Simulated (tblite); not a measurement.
# GFN2-xTB run of [GeH5]− (SMILES [H][Ge-]([H])([H])([H])[H])

Aim: the solvation energy at fixed shape (GBSA, toluene) of [GeH5]− at GFN2-xTB, from 2 runs. The job is set up through a Python script.

The calculation is run with tblite 0.8.0.

3 further runs of the same task are left out: 2 for a known fault of the program, 1 that didn't finish.

### 1 The system as given

The species is [GeH5]− (6 atoms), meant as a singlet with charge -1. SMILES: `[H][Ge-]([H])([H])([H])[H]`. Geometry: a GFN2-xTB relaxation, a rough one for these elements and not checked as a minimum.

Bond lengths: Ge1–H2 1.762 Å, Ge1–H3 1.782 Å, Ge1–H4 1.515 Å, Ge1–H5 1.514 Å, Ge1–H6 1.514 Å. Angles: H2–Ge1–H3 179.8°, H2–Ge1–H4 90.4°, H2–Ge1–H5 90.0°, H2–Ge1–H6 90.3°, H3–Ge1–H4 89.6°, H3–Ge1–H5 89.8°, H3–Ge1–H6 89.8°, H4–Ge1–H5 120.0°, H4–Ge1–H6 120.0°, H5–Ge1–H6 120.0°.

### 2 A calculation of the kind “dissociation” at GFN2-xTB

input.xyz reads:

```xyz
6
[GeH5]-
Ge     0.000170    -0.001050     0.006590
H     -0.023480    -0.005740     1.768690
H      0.022000     0.009450    -1.774870
H      1.514900     0.010990     0.015670
H     -0.767040     1.304120     0.000050
H     -0.746540    -1.317780    -0.016130
```

job.py reads:

```python
"""GFN2-xTB bond snapping energies"""
import json
import numpy as np
from tblite.interface import Calculator
from tblite.interface import symbols_to_numbers

symbols = list(map(str, np.loadtxt("input.xyz", skiprows=2, usecols=0, dtype=str, ndmin=1)))
numbers = np.array(symbols_to_numbers(symbols))
positions = np.loadtxt("input.xyz", skiprows=2, usecols=(1, 2, 3), ndmin=2) / 0.529177210903

def run(atoms, charge, uhf):
    tb = Calculator("GFN2-xTB", numbers[atoms], positions[atoms], charge=charge, uhf=uhf)
    tb.set("verbosity", 0)
    tb.add("spin-polarization", 1.0)
    return tb.singlepoint()

wfn = run(list(range(len(numbers))), -1, 0)
a, b = [0, 1, 2, 3, 4], [5]  # atoms on either side of the bond
channels = [[-1, 1, 0, 1], [0, 0, -1, 0], [1, 1, -2, 1]]  # charge and unpaired electrons of a, then of b
print(f"whole molecule: E = {wfn.get('energy'):.8f} Eh")
print("fragment a:", " ".join(symbols[i] for i in a), "  fragment b:", " ".join(symbols[i] for i in b))
de = []
for qa, na, qb, nb in channels:
    ea, eb = run(a, qa, na).get("energy"), run(b, qb, nb).get("energy")
    de.append(float(ea + eb - wfn.get("energy")))
    print(f"a({qa:+d}, {na}) + b({qb:+d}, {nb}): E(a) = {ea:.6f}, E(b) = {eb:.6f} Eh, snapping energy {de[-1] * 27.211386:.3f} eV")
out = {k: np.asarray(wfn.get(k)).tolist() for k in ("energy", "gradient", "charges", "dipole", "orbital-energies", "orbital-occupations")}
out.update(symbols=symbols, positions=(positions * 0.529177210903).tolist(), snap=de)
json.dump(out, open("results.json", "w"))
```

Command:

```sh
$ python job.py
```

Log:

```text
whole molecule: E = -4.61480050 Eh
fragment a: Ge H H H H   fragment b: H
a(-1, 1) + b(+0, 1): E(a) = -4.065221, E(b) = -0.429295 Eh, snapping energy 3.273 eV
a(+0, 0) + b(-1, 0): E(a) = -3.869672, E(b) = -0.610747 Eh, snapping energy 3.657 eV
a(+1, 1) + b(-2, 1): E(a) = -3.360741, E(b) = -0.610747 Eh, snapping energy 17.505 eV
```

It took 0.52 s on 1 thread of AMD EPYC (Zen 3), shared host; peak memory 0.069 GiB.

### 3 A calculation of the kind “dissociation” at GFN2-xTB (GBSA toluene)

calc.py reads:

```python
import json
import numpy as np
from tblite.interface import Calculator
from tblite.interface import symbols_to_numbers

geometry = """
Ge     0.000170    -0.001050     0.006590
H     -0.023480    -0.005740     1.768690
H      0.022000     0.009450    -1.774870
H      1.514900     0.010990     0.015670
H     -0.767040     1.304120     0.000050
H     -0.746540    -1.317780    -0.016130
"""
lines = [l.split() for l in geometry.strip().splitlines()]
symbols = [l[0] for l in lines]
numbers = np.array(symbols_to_numbers(symbols))
positions = np.array([l[1:4] for l in lines], float) / 0.52917721

def run(atoms, charge, uhf):
    calculator = Calculator("GFN2-xTB", numbers[atoms], positions[atoms], charge=charge, uhf=uhf)
    calculator.set("verbosity", 0)
    calculator.add("spin-polarization", 1.0)
    calculator.add("gbsa-solvation", "toluene")
    return calculator.singlepoint()

result = run(list(range(len(numbers))), -1, 0)
a, b = [0, 1, 3, 4, 5], [2]  # atoms on either side of the bond
channels = [[-1, 1, 0, 1], [0, 0, -1, 0], [1, 1, -2, 1]]  # charge and unpaired electrons of a, then of b
print(f"whole molecule: E = {result.get('energy'):.8f} Eh")
print("fragment a:", " ".join(symbols[i] for i in a), "  fragment b:", " ".join(symbols[i] for i in b))
de = []
for qa, na, qb, nb in channels:
    ea, eb = run(a, qa, na).get("energy"), run(b, qb, nb).get("energy")
    de.append(float(ea + eb - result.get("energy")))
    print(f"a({qa:+d}, {na}) + b({qb:+d}, {nb}): E(a) = {ea:.6f}, E(b) = {eb:.6f} Eh, snapping energy {de[-1] * 27.211386:.3f} eV")
out = {k: np.asarray(result.get(k)).tolist() for k in ("energy", "gradient", "charges", "dipole", "orbital-energies", "orbital-occupations")}
out.update(symbols=symbols, positions=(positions * 0.529177210903).tolist(), snap=de)
json.dump(out, open("results.json", "w"))
```

Command:

```sh
$ python calc.py
```

Log:

```text
whole molecule: E = -4.70319796 Eh
fragment a: Ge H H H H   fragment b: H
a(-1, 1) + b(+0, 1): E(a) = -4.113410, E(b) = -0.427069 Eh, snapping energy 4.428 eV
a(+0, 0) + b(-1, 0): E(a) = -3.919338, E(b) = -0.740972 Eh, snapping energy 1.167 eV
a(+1, 1) + b(-2, 1): E(a) = -3.475402, E(b) = -0.740972 Eh, snapping energy 13.247 eV
```

Wall time 0.79 s (1 thread of AMD EPYC (Zen 3), shared host); peak memory 0.069 GiB.

### 4 Results

Level: GFN2-xTB.

```
                                        quantity        value
                         gas phase: total energy  -4.61480 Eh
                          gas phase: HOMO energy     -3.91 eV
                          gas phase: LUMO energy      3.50 eV
                        gas phase: HOMO–LUMO gap      7.41 eV
             gas phase: largest force on an atom   0.024 eV/Å
                     GBSA, toluene: total energy  -4.70320 Eh
                      GBSA, toluene: HOMO energy     -8.60 eV
                      GBSA, toluene: LUMO energy     -1.11 eV
                    GBSA, toluene: HOMO–LUMO gap      7.49 eV
         GBSA, toluene: largest force on an atom   0.118 eV/Å
energy change from gas to solvent at fixed shape    -2.405 eV
```

The solvent model (GBSA, toluene) lowers the energy by 2.41 eV (−232 kJ/mol) at the same shape. Mulliken charges (gas phase) run from -0.37 on H3 to +0.16 on Ge1. Mulliken charges (GBSA, toluene) run from -0.39 on H3 to +0.18 on Ge1.
